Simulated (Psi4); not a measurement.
# A workflow on C3H10Si (trimethylsilane)

We compute a geometry optimisation (MP2/def2-SVP), then the harmonic vibrations of C3H10Si (trimethylsilane). 

Program for the calculation: Psi4 1.11.

## Step 1: The structure to begin with

C3H10Si: 14 atoms, total charge 0, spin state singlet. As SMILES, `C[SiH](C)C`. Geometry: relaxed at PBE0-D4/def2-TZVP. The run starts from this shape.

Bond lengths: C1–Si2 1.874 Å, Si2–C3 1.874 Å, Si2–C4 1.874 Å, C1–H5 1.093 Å, C1–H6 1.093 Å, C1–H7 1.094 Å, Si2–H8 1.494 Å, C3–H9 1.094 Å, C3–H10 1.093 Å, C3–H11 1.093 Å, C4–H12 1.093 Å, C4–H13 1.094 Å, C4–H14 1.093 Å. Some angles: C1–Si2–C3 110.3°, C1–Si2–C4 110.3°, C3–Si2–C4 110.3°, C1–Si2–H8 108.6°, C3–Si2–H8 108.6°, C4–Si2–H8 108.6°, Si2–C1–H5 111.2°, Si2–C1–H6 111.1°, Si2–C1–H7 110.9°, Si2–C3–H9 110.9°.

## Step 2: A geometry optimisation at MP2/def2-SVP (density fitting, density fitting for correlation) (run 1)

Input file input.in:

```
memory 1600 MB

molecule system {
  C
  Si 1 R2
  C 2 R3 1 A3
  C 2 R4 3 A4 1 D4
  H 1 R5 2 A5 4 D5
  H 1 R6 5 A6 2 D6
  H 1 R7 5 A7 6 D7
  H 2 R8 4 A8 1 D8
  H 3 R9 2 A9 8 D9
  H 3 R10 9 A10 2 D10
  H 3 R11 10 A11 9 D11
  H 4 R12 2 A12 8 D12
  H 4 R13 12 A13 2 D13
  H 4 R14 12 A14 13 D14

  R2 = 1.873599
  R3 = 1.873551
  A3 = 110.33611
  R4 = 1.873518
  A4 = 110.34071
  D4 = 122.18788
  R5 = 1.092867
  A5 = 111.15067
  D5 = 58.89097
  R6 = 1.092912
  A6 = 107.82447
  D6 = -122.0578
  R7 = 1.093627
  A7 = 107.83938
  D7 = -116.20878
  R8 = 1.494378
  A8 = 108.59178
  D8 = 118.90162
  R9 = 1.093587
  A9 = 110.88281
  D9 = 179.99727
  R10 = 1.092916
  A10 = 107.84062
  D10 = 121.89132
  R11 = 1.092849
  A11 = 107.82801
  D11 = -116.21731
  R12 = 1.092841
  A12 = 111.15351
  D12 = 60.07465
  R13 = 1.093655
  A13 = 107.84533
  D13 = -121.73572
  R14 = 1.092895
  A14 = 107.8272
  D14 = -116.20474
  units angstrom
}

set {
  geom_maxiter    60
  num_frozen_docc 8
}

e, wfn = optimize('mp2/def2-SVP', return_wfn=True)
print_variables()
```

Run with:

```bash
$ psi4 -i input.in -o input.out -n 1
```

input.out:

```text
Psi4 1.11 release

gradient() will perform analytic gradient computation.
    SCF Algorithm Type (re)set to DF.

   => Loading Basis Set <=

    Name: DEF2-SVP
    Role: ORBITAL
    Keyword: BASIS

         ---------------------------------------------------------
                                   SCF
                              RHF Reference
                        1 Threads,   1525 MiB Core
         ---------------------------------------------------------

  ==> Geometry <==

    Molecular point group: c1
    Full point group: C1

    Geometry (in Angstrom), charge = 0, multiplicity = 1:

       Center              X                  Y                   Z               Mass
    ------------   -----------------  -----------------  -----------------  -----------------
         C            0.297589833405     0.164320125878    -1.759232889960    12.000000000000
         SI           0.297589833405     0.164320125878     0.114366110040    27.976926534650
         C            0.297589833405    -1.592452620516     0.765475061851    12.000000000000
[... 10 lines of this table left out ...]
         H           -1.192174643286     1.124459868798     1.858120635856     1.007825032230

  Running in c1 symmetry.

  Rotational constants: A =      0.17776  B =      0.17776  C =      0.10499 [cm^-1]
  Rotational constants: A =   5328.98474  B =   5328.96753  C =   3147.46447 [MHz]
  Nuclear repulsion =  175.332639497885310

  Charge       = 0
  Multiplicity = 1
  Electrons    = 42
  Nalpha       = 21
  Nbeta        = 21

  ==> Algorithm <==

  SCF Algorithm Type is DF.
  DIIS enabled.
  MOM disabled.
  Fractional occupation disabled.
  Guess Type is SAD.
  Energy threshold   = 1.00e-10
  Density threshold  = 1.00e-10
  Integral threshold = 1.00e-12

  ==> Primary Basis <==

  Basis Set: DEF2-SVP
    Blend: DEF2-SVP
    Number of shells: 56
    Number of basis functions: 110
    Number of Cartesian functions: 114
    Spherical Harmonics?: true
    Max angular momentum: 2

   => Loading Basis Set <=

    Name: (DEF2-SVP AUX)
    Role: JKFIT
    Keyword: DF_BASIS_SCF

  ==> Integral Setup <==

  DFHelper Memory: AOs need 0.052 GiB; user supplied 1.118 GiB.
  SCF_SUBTYPE=INCORE selected. In-core MEM_DF algorithm will be used.
  Using in-core AOs.

  ==> MemDFJK: Density-Fitted J/K Matrices <==

    J tasked:                   Yes
    K tasked:                   Yes
    wK tasked:                   No
    Memory [MiB]:              1144
    Algorithm:                 Core
    Schwarz Cutoff:           1E-12
    Mask sparsity (%):       0.8430
    Fitting Condition:        1E-10

   => Auxiliary Basis Set <=

  Basis Set: (DEF2-SVP AUX)
    Blend: DEF2-UNIVERSAL-JKFIT
    Number of shells: 173
    Number of basis functions: 533
    Number of Cartesian functions: 622
    Spherical Harmonics?: true
    Max angular momentum: 4

  Minimum eigenvalue in the overlap matrix is 3.8792823386E-03.
  Reciprocal condition number of the overlap matrix is 6.5833714948E-04.
    Using symmetric orthogonalization.

  ==> Pre-Iterations <==

  SCF Guess: Superposition of Atomic Densities via on-the-fly atomic UHF (no occupation information).

   -------------------------
    Irrep   Nso     Nmo
   -------------------------
     A        110     110
   -------------------------
    Total     110     110
   -------------------------

  ==> Iterations <==

                           Total Energy        Delta E     RMS |[F,P]|

   @DF-RHF iter SAD:  -407.40402610356074   -4.07404e+02   0.00000e+00
   @DF-RHF iter   1:  -408.04884580001101   -6.44820e-01   4.53368e-03 ADIIS/DIIS
   @DF-RHF iter   2:  -408.18640943364028   -1.37564e-01   1.85046e-03 ADIIS/DIIS
   @DF-RHF iter   3:  -408.20939561903970   -2.29862e-02   3.41325e-04 ADIIS/DIIS
   @DF-RHF iter   4:  -408.21111883216776   -1.72321e-03   3.93683e-05 DIIS
   @DF-RHF iter   5:  -408.21114035376257   -2.15216e-05   7.12999e-06 DIIS
   @DF-RHF iter   6:  -408.21114100623436   -6.52472e-07   1.04803e-06 DIIS
   @DF-RHF iter   7:  -408.21114102377271   -1.75384e-08   1.49673e-07 DIIS
   @DF-RHF iter   8:  -408.21114102410587   -3.33159e-10   2.97905e-08 DIIS
   @DF-RHF iter   9:  -408.21114102411764   -1.17666e-11   7.20577e-09 DIIS
   @DF-RHF iter  10:  -408.21114102411912   -1.47793e-12   1.18622e-09 DIIS
   @DF-RHF iter  11:  -408.21114102411929   -1.70530e-13   2.07516e-10 DIIS
   @DF-RHF iter  12:  -408.21114102411946   -1.70530e-13   6.91536e-11 DIIS
  Energy and wave function converged.

  ==> Post-Iterations <==

    Orbital Energies [Eh]
    ---------------------

    Doubly Occupied:

       1A    -68.730245     2A    -11.204522     3A    -11.204518
       4A    -11.204485     5A     -6.102218     6A     -4.212484
       7A     -4.212334     8A     -4.212334     9A     -0.958840
      10A     -0.914278    11A     -0.914265    12A     -0.645228
      13A     -0.574827    14A     -0.562283    15A     -0.562265
      16A     -0.542086    17A     -0.542067    18A     -0.530987
      19A     -0.439407    20A     -0.433221    21A     -0.433198

    Virtual:

      22A      0.163162    23A      0.197729    24A      0.197733
      25A      0.225113    26A      0.246326    27A      0.246331
      28A      0.259932    29A      0.277923    30A      0.277957
[... 26 lines of this table left out ...]
     109A      3.304534   110A      3.326729

    Final Occupation by Irrep:
              A
    DOCC [    21 ]
    NA   [    21 ]
    NB   [    21 ]

  @DF-RHF Final Energy:  -408.21114102411946

   => Energetics <=

    Nuclear Repulsion Energy =            175.3326394978853102
[... 2 lines left out ...]
    Total Energy =                       -408.2111410241194562
[... 16 lines left out ...]
 Dipole Z            :          0.3566071           -0.4258737           -0.0692666
[... 95 lines left out ...]
             Iter  Converged  Remaining    Residual
[... 32 lines left out ...]
	 Singles Energy            =      -0.0000000000000000 [Eh]
[... 2 lines left out ...]
	 Correlation Energy        =      -0.5428499235151452 [Eh]
[... 7 lines left out ...]
	 SCS Opposite-Spin Energy  =      -0.5149828501048229 [Eh]
[... 50 lines left out ...]
	                                 ==> Convergence Check <==
[... 8 lines left out ...]
	  Convergence Criteria     1.00e-06 *    3.00e-04 *             o    1.20e-03 *             o~
[... 151 lines left out ...]
   @DF-RHF iter   1:  -408.21106048898992   -3.33138e-02   5.61291e-05 DIIS
[... 2 lines left out ...]
   @DF-RHF iter   4:  -408.21109034310280   -1.36038e-07   5.21380e-07 DIIS
[... 2 lines left out ...]
   @DF-RHF iter   7:  -408.21109034720541   -1.90425e-11   5.81999e-09 DIIS
[... 2 lines left out ...]
   @DF-RHF iter  10:  -408.21109034720621   -5.68434e-13   5.96997e-11 DIIS
[... 10 lines left out ...]
  @DF-RHF Final Energy:  -408.21109034720621
[... 5 lines left out ...]
    Two-Electron Energy =                 324.3031156211281996
[... 16 lines left out ...]
 Dipole Y            :          0.5366940           -0.6297481           -0.0930541
[... 31 lines left out ...]
             Iter  Converged  Remaining    Residual
[... 25 lines left out ...]
	 Singles Energy            =      -0.0000000000000000 [Eh]
[... 2 lines left out ...]
	 Correlation Energy        =      -0.5433346383354832 [Eh]
[... 7 lines left out ...]
	 SCS Opposite-Spin Energy  =      -0.5157808163147013 [Eh]
[... 50 lines left out ...]
	                                 ==> Convergence Check <==
[... 8 lines left out ...]
	  Convergence Criteria     1.00e-06 *    3.00e-04 *             o    1.20e-03 *             o
[... 120 lines left out ...]
   @DF-RHF iter   1:  -408.21111389282845    7.90714e-04   8.37857e-06 DIIS
[... 2 lines left out ...]
   @DF-RHF iter   4:  -408.21111488837550   -1.83468e-09   9.89434e-08 DIIS
[... 2 lines left out ...]
   @DF-RHF iter   7:  -408.21111488851687   -4.54747e-13   1.09465e-09 DIIS
[... 2 lines left out ...]
  Energy and wave function converged.
[... 13 lines left out ...]
    Nuclear Repulsion Energy =            174.3682442162179598
[... 2 lines left out ...]
    Total Energy =                       -408.2111148885175567
[... 16 lines left out ...]
 Dipole Z            :          0.3816251           -0.4457719           -0.0641467
[... 40 lines left out ...]
    CGRSolver converged.
[... 16 lines left out ...]
	 Same-Spin Energy          =      -0.1135167587586397 [Eh]
[... 2 lines left out ...]
	 Total Energy              =    -408.7544282386036798 [Eh]
[... 7 lines left out ...]
	 SCS Correlation Energy    =      -0.5535948291792123 [Eh]
[... 51 lines left out ...]
	Measures of convergence in internal coordinates in au.
[... 124 lines left out ...]
                           Total Energy        Delta E     RMS |[F,P]|
[... 3 lines left out ...]
   @DF-RHF iter   2:  -408.21111652910753   -4.49412e-07   1.97136e-06 DIIS
[... 2 lines left out ...]
   @DF-RHF iter   5:  -408.21111659310947   -9.70317e-11   1.92792e-08 DIIS
[... 2 lines left out ...]
   @DF-RHF iter   8:  -408.21111659311498    6.25278e-13   2.34102e-10 DIIS
[... 26 lines left out ...]
    Final Occupation by Irrep:
[... 10 lines left out ...]
    One-Electron Energy =                -906.9053225275246177
[... 16 lines left out ...]
 Dipole X            :          0.9898603           -1.1534949           -0.1636346
[... 28 lines left out ...]
  Reference energy  = -408.211116593114753
[... 28 lines left out ...]
	 Reference Energy          =    -408.2111165931147525 [Eh]
[... 2 lines left out ...]
	 Opposite-Spin Energy      =      -0.4297950299941424 [Eh]
[... 7 lines left out ...]
	 SCS Same-Spin Energy      =      -0.0378391902370446 [Eh]
[... 2 lines left out ...]
	 SCS Total Energy          =    -408.7647098193447732 [Eh]
[... 13 lines left out ...]
    			-----------------------------------------

    			 OPTKING 3.0: for geometry optimizations

    			        with contributions from

    			-----------------------------------------

	                            ===> Fragment 1 <==

	 Z (Atomic Numbers)          Masses                          Geom
	       6.000000            12.000000          0.57137721  0.31952650 -3.33846956
	      14.000000            27.976927          0.57137721  0.31952650  0.22332019
	       6.000000            12.000000          0.57137721 -3.02535843  1.44729929
[... 10 lines of this table left out ...]
	       1.000000             1.007825         -2.30228030  2.11175248  3.52554730

	 - Coordinate -           - BOHR/RAD -       - ANG/DEG -
	 R(1,2)           =         3.561790           1.884818
	 R(1,5)           =         2.078808           1.100058
	 R(1,6)           =         2.078810           1.100059
[... 60 lines of this table left out ...]
	 D(8,2,4,14)      =        -1.049284         -60.119544

	        --- Internal Coordinate Step in ANG or DEG, aJ/ANG or AJ/DEG ---
	-------------------------------------------------------------------------------
	           Coordinate      Previous         Force          Change          New
	           ----------      --------        ------          ------        ------
	               R(1,2)       1.88482       -0.00028       -0.00005       1.88476
	               R(1,5)       1.10006        0.00007        0.00000       1.10006
	               R(1,6)       1.10006        0.00006        0.00000       1.10006
[... 60 lines of this table left out ...]
	          D(8,2,4,14)     -60.11954       -0.00000       -0.01515     -60.13470
	-------------------------------------------------------------------------------

	                                 ==> Convergence Check <==

	Measures of convergence in internal coordinates in au.

	Criteria marked as inactive (o), active & met (*), and active & unmet ( ).

	----------------------------------------------------------------------------------------------
	   Step    Total Energy     Delta E     Max Force     RMS Force      Max Disp      RMS Disp
	----------------------------------------------------------------------------------------------
	  Convergence Criteria     1.00e-06 *    3.00e-04 *             o    1.20e-03 *             o
	----------------------------------------------------------------------------------------------
	     4    -408.75442919   -9.55e-07 *    6.23e-05 *    2.04e-05 o    7.65e-04 *    3.06e-04 o  ~
	----------------------------------------------------------------------------------------------

Next Geometry in Ang
	Fragment 1 (Ang)

	    C   0.3024546271   0.1691373304  -1.7663871988
	   Si   0.3028654064   0.1693696451   0.1183765511
	    C   0.3024557009  -1.6006958986   0.7658377174
[... 10 lines of this table left out ...]
	    H  -1.2186736552   1.1173977037   1.8655944361

    Final optimized geometry and variables:
    Molecular point group: c1
    Full point group: C1

    Geometry (in Angstrom), charge = 0, multiplicity = 1:

    C
    SI            1          R2
    C             2          R3      1          A3
    C             2          R4      3          A4      1          D4
    H             1          R5      2          A5      4          D5
    H             1          R6      5          A6      2          D6
    H             1          R7      5          A7      6          D7
    H             2          R8      4          A8      1          D8
    H             3          R9      2          A9      8          D9
    H             3         R10      9         A10      2         D10
    H             3         R11     10         A11      9         D11
    H             4         R12      2         A12      8         D12
    H             4         R13     12         A13      2         D13
    H             4         R14     12         A14     13         D14

    A10       =  107.8154229482
    A11       =  107.8230712638
    A12       =  111.2486611514
    A13       =  107.8150767957
    A14       =  107.8231306368
    A3        =  110.0988675398
    A4        =  110.0982227486
    A5        =  111.2484259720
    A6        =  107.8232274157
    A7        =  107.8153376198
    A8        =  108.8366708259
    A9        =  110.7363577891
    D10       =  121.9177785631
    D11       = -116.1595814559
    D12       =   60.1166484104
    D13       = -121.5993870212
    D14       = -116.1601310631
    D4        =  121.5703021137
    D5        =   59.0941625245
    D6        = -122.2402111902
    D7        = -116.1599840445
    D8        =  119.2151369158
    D9        = -179.9996413405
    R10       =    1.1000581337
    R11       =    1.1000590714
    R12       =    1.1000585505
    R13       =    1.1005232372
    R14       =    1.1000580792
    R2        =    1.8848179643
    R3        =    1.8848204740
    R4        =    1.8848208425
    R5        =    1.1000579984
    R6        =    1.1000586886
    R7        =    1.1005228233
    R8        =    1.4899358296
    R9        =    1.1005230509

  Variable Map:
  ----------------------------------------------------------------------------
  "CURRENT CORRELATION ENERGY"           =>      -0.543312600705
  "CURRENT ENERGY"                       =>    -408.754429193820
  "CURRENT REFERENCE ENERGY"             =>    -408.211116593115
  "CUSTOM SCS-MP2 CORRELATION ENERGY"    =>      -0.553593226230
  "CUSTOM SCS-MP2 TOTAL ENERGY"          =>    -408.764709819345
  "DD SOLVATION ENERGY"                  =>       0.000000000000
  "HF KINETIC ENERGY"                    =>     407.289155675298
  "HF POTENTIAL ENERGY"                  =>    -815.500272268413
  "HF TOTAL ENERGY"                      =>    -408.211116593115
  "HF VIRIAL RATIO"                      =>       2.002263652015
  "MP2 CORRELATION ENERGY"               =>      -0.543312600705
  "MP2 DOUBLES ENERGY"                   =>      -0.543312600705
  "MP2 OPPOSITE-SPIN CORRELATION ENERGY" =>      -0.429795029994
  "MP2 SAME-SPIN CORRELATION ENERGY"     =>      -0.113517570711
  "MP2 SINGLES ENERGY"                   =>      -0.000000000000
  "MP2 TOTAL ENERGY"                     =>    -408.754429193820
  "NUCLEAR REPULSION ENERGY"             =>     174.374400203105
  "ONE-ELECTRON ENERGY"                  =>    -906.905322527525
  "OPTIMIZATION ITERATIONS"              =>       4.000000000000
  "PCM POLARIZATION ENERGY"              =>       0.000000000000
  "PE ENERGY"                            =>       0.000000000000
  "SCF ITERATION ENERGY"                 =>    -408.211116593115
  "SCF ITERATIONS"                       =>       9.000000000000
  "SCF TOTAL ENERGY"                     =>    -408.211116593115
  "SCS-MP2 CORRELATION ENERGY"           =>      -0.553593226230
  "SCS-MP2 TOTAL ENERGY"                 =>    -408.764709819345
  "TWO-ELECTRON ENERGY"                  =>     324.319805731304

  Array Variable Map:
  ----------------------------------------------------------------------------
  "CURRENT DIPOLE"                       =>      -0.163634636446 ... -0.063967427812 1 by 3
  "CURRENT GRADIENT"                     =>      -0.000063384070 ... -0.000007881102 14 by 3
  "MP2 TOTAL GRADIENT"                   =>      -0.000063384070 ... -0.000007881102 14 by 3
  "SCF DIPOLE"                           =>      -0.163634636446 ... -0.063967427812 1 by 3
  "SCF TOTAL ENERGIES"                   =>    -408.211217125436 ... -408.211116593115 1 by 10

    Psi4 run time: 0:00:20.31

[set-up sections that repeat, and orbital energies of the middle runs, are left out above]
```

On the terminal:

```text
Optimizer: Optimization complete!
```

Wall time 22 s (1 thread of Intel Xeon Platinum 8488C (Sapphire Rapids), shared host); peak memory 0.36 GiB.

Step by step:

| step | energy from the first frame kept (eV) | largest force (eV/Å) |
| --- | --- | --- |
| 0 | 0.0000 | 0.2930 |
| 1 | -0.0118 | 0.0358 |
| 2 | -0.0119 | 0.0041 |
| 3 | -0.0119 | 0.0076 |

After the run. Bond lengths: C1–Si2 1.885 Å, Si2–C3 1.885 Å, Si2–C4 1.885 Å, C1–H5 1.100 Å, C1–H6 1.100 Å, C1–H7 1.101 Å, Si2–H8 1.490 Å, C3–H9 1.101 Å, C3–H10 1.100 Å, C3–H11 1.100 Å, C4–H12 1.100 Å, C4–H13 1.101 Å, C4–H14 1.100 Å. Some angles: C1–Si2–C3 110.1°, C1–Si2–C4 110.1°, C3–Si2–C4 110.1°, C1–Si2–H8 108.8°, C3–Si2–H8 108.8°, C4–Si2–H8 108.8°, Si2–C1–H5 111.2°, Si2–C1–H6 111.2°, Si2–C1–H7 110.7°, Si2–C3–H9 110.7°.

(Part 1 of 2 ends here.)
